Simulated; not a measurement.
# Sn3GeO4: the band gap up the ladder of functionals

The task here is to estimate one member of a computed series from the others.

The runs shown are made with an electronic-structure code. PAW datasets, plane waves. (Calculated; spin-unpolarised; the phase may be known or hypothetical.)

### Starting point

The cell was relaxed beforehand with r2SCAN+rVV10.

Space group Pmm2 (No. 25), orthorhombic; a = 3.856 Å, b = 7.218 Å, c = 4.689 Å in the conventional setting, 16.31 Å³ an atom. Near Ge stand 4 O at 2.01–2.12 Å; near Sn stand 4 O at 2.18–2.23 Å; near O stand 1 Ge at 2.01 Å and 3 Sn at 2.23–2.24 Å; near O stand 2 Ge at 2.12 Å and 2 Sn at 2.18 Å; near Sn stand 4 O at 2.23–2.24 Å.

The structure in full:

```cif
data_structure
_symmetry_space_group_name_H-M 'Pmm2'
_symmetry_Int_Tables_number 25
_cell_length_a 3.8557
_cell_length_b 7.2178
_cell_length_c 4.6893
_cell_angle_alpha 90.000
_cell_angle_beta 90.000
_cell_angle_gamma 90.000
_cell_volume 130.50
loop_
_atom_site_label
_atom_site_type_symbol
_atom_site_symmetry_multiplicity
_atom_site_Wyckoff_symbol
_atom_site_fract_x
_atom_site_fract_y
_atom_site_fract_z
_atom_site_occupancy
Ge1 Ge 1 c 0.50000 0.00000 0.78354 1
Sn1 Sn 2 g 0.00000 0.24401 0.24445 1
O1 O 2 h 0.50000 0.23758 0.00608 1
O2 O 1 a 0.00000 0.00000 0.97199 1
Sn2 Sn 1 d 0.50000 0.50000 0.75179 1
O3 O 1 b 0.00000 0.50000 0.99163 1
```

Set-up of the first run:

Contents of input.yaml:

```yaml
crystal:
  lattice:
    - [3.8556928244, 0.0, 0.0]
    - [0.0, 7.2178365324, 0.0]
    - [0.0, 0.0, 4.6893372064]
  atoms:
    - { symbol: Ge, position: [0.5, 0.0, 0.7835428346] }
    - { symbol: Sn, position: [0.0, 0.2440141, 0.2444458898] }
    - { symbol: O, position: [0.5, 0.237580633, 0.0060759218] }
    - { symbol: O, position: [0.0, 0.0, -0.028010681] }
    - { symbol: Sn, position: [0.5, 0.5, 0.7517925185] }
    - { symbol: Sn, position: [0.0, 0.7559859, 0.2444458898] }
    - { symbol: O, position: [0.5, 0.762419367, 0.0060759218] }
    - { symbol: O, position: [0.0, 0.5, -0.0083682954] }
kpoints:
  mp_grid: { grid: [6, 4, 6] }
  band_path:
    path:
      - [[0.0, 0.0, 0.0], [0.5, 2.532924917708e-18, -5.512325833862e-34], [0.5, 0.5, 6.501567135932e-34], [-2.328456771506e-36, 0.5, 1.201389296979e-33], [0.0, 0.0, 0.0], [1.186742422576e-50, 2.423822330606e-49, 0.5], [0.5, 2.532924917708e-18, 0.5], [0.5, 0.5, 0.5], [-1.227629852285e-35, 0.5, 0.5], [1.186742422576e-50, 2.423822330606e-49, 0.5]]
      - [[0.5, 2.532924917708e-18, -5.512325833862e-34], [0.5, 2.532924917708e-18, 0.5]]
      - [[-2.328456771506e-36, 0.5, 1.201389296979e-33], [-1.227629852285e-35, 0.5, 0.5]]
      - [[0.5, 0.5, 6.501567135932e-34], [0.5, 0.5, 0.5]]
    npoints: 10
hamiltonian:
  xc: pbe
scf:
  occupations: { method: fermi_dirac, width: 0.02 }
  n_extra_bands: 6
output:
  forces: true
  stress: true
  eigenvalues: true
  write_density: true
  write_potential: true
  elf: true
  volumetric_format: npy
```

Launch:

```
> dft run input.yaml --threads 2 --pin off --max-ram 29491MiB --backend cpu --events-out ev --progress --plain --runs-dir out
```

Among the steps run: PBE bands along the symmetry lines; r2SCAN; HSE06 at the same geometry; PBE+SOC at the same geometry.

One table of the session follows, with a row left open; its other results are not shown here.

| level | gap (eV) |
| --- | --- |
| PBE | 0.12 |
| r2SCAN | ? |
| HSE06 | 0.56 |
| PBE+SOC | 0.11 |

**Question.** Estimate the row for r2SCAN.

**Answer.** gap (eV): 0.29. In the column «gap (eV)» it lies between PBE (0.12) and HSE06 (0.56).

Meshes: PBE 6×4×6, r2SCAN 6×4×6, HSE06 4×2×4, PBE+SOC 6×4×6

PBE reaches 22 % of the HSE06 value, and r2SCAN 51 %.

Limits of these values: Warnings in the runs' records: stress scf threshold loose, stress exchange threshold loose.

Cost: 4 timed runs behind this (inputs of 8 atoms) took 28 s to 2 min of wall time each, on 2 threads of AMD EPYC 7R13 (Zen 3), plus one NVIDIA H100 GPU for 2 of the runs. For example: PBE band structure, 28 s on 2 threads; r2SCAN single point, 30 s on 2 threads; HSE06 single point, 2 min on one NVIDIA H100 GPU, with 2 threads. Each time covers all that its run computed. The hosts were shared, so the times are rough. The program was a development build.
